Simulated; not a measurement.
# C2H6AlFS, SMILES C[S][AlH][CH2]F: vertical energies of changing the electron count

Program: an electronic-structure code, Python API.

Notebook, run cell by cell (the value of a cell's last expression is shown):

**Cell 1**
```python
import dft as az
```

**Cell 2**
```python
def energy_of(molecule, charge=0, unpaired=0):
    calc = molecule.calculation().basis(gaussian="cc-pVDZ").functional("b3lyp")
    if charge:
        calc = calc.charge(charge)
    if unpaired:
        calc = calc.spin("collinear", total=unpaired)
    report = calc.run(threads=1, pin="off").report
    if report["published_state_doubts"]:
        print("  doubts:", report["published_state_doubts"])
    return report["free_energy_ev"]
```

**Cell 3**
```python
geometry_ang = [
    ("C", (-1.5415, -1.2159, 0.9298)),
    ("S", (-1.414, 0.6225, 1.1378)),
    ("Al", (0.7414, 0.6773, 0.4928)),
    ("C", (1.3156, 0.9022, -1.4194)),
    ("F", (0.7423, 2.0855, -1.8964)),
    ("H", (-2.6285, -1.4479, 1.1746)),
    ("H", (-1.3661, -1.4468, -0.1346)),
    ("H", (-0.8513, -1.6947, 1.5821)),
    ("H", (1.9317, 0.5214, 1.6391)),
    ("H", (2.3469, 0.8821, -1.5087)),
    ("H", (0.7887, 0.0574, -1.9764)),
]
geometry = az.Crystal.molecule()
for symbol, xyz in geometry_ang:
    geometry = geometry.atom(symbol, xyz)
```

**Cell 4**
```python
# total-energy differences at one geometry
parent = energy_of(geometry, 0, 0)
cation = energy_of(geometry, 1, 1)
print(f"E(N)   = {parent:.5f} eV")
print(f"E(N-1) = {cation:.5f} eV  (1 unpaired)")
print(f"vertical ionisation energy {cation - parent:.3f} eV")
```
Output:
```text
E(N)   = -22321.96641 eV
E(N-1) = -22313.41332 eV  (1 unpaired)
vertical ionisation energy 8.553 eV
```

At this unrelaxed geometry removing an electron costs 8.55 eV.

The settings weren't tested for convergence. The geometry is a force-field or estimated start, not a minimum of this method, and the basis set is short of its limit. All parts are taken at fixed geometry, without zero-point energy. At an unrelaxed start these energies can be a whole eV from those at the minimum, and a small affinity can change sign. b3lyp holds the VWN-RPA fit, as in Gaussian; the form of ORCA and Turbomole is b3lyp5. The whole script took 13 s on 1 thread of Arm Neoverse V1 (shared host), peak memory 0.37 GiB.

(Lines on the test bed's own set-up are left out of the output.)
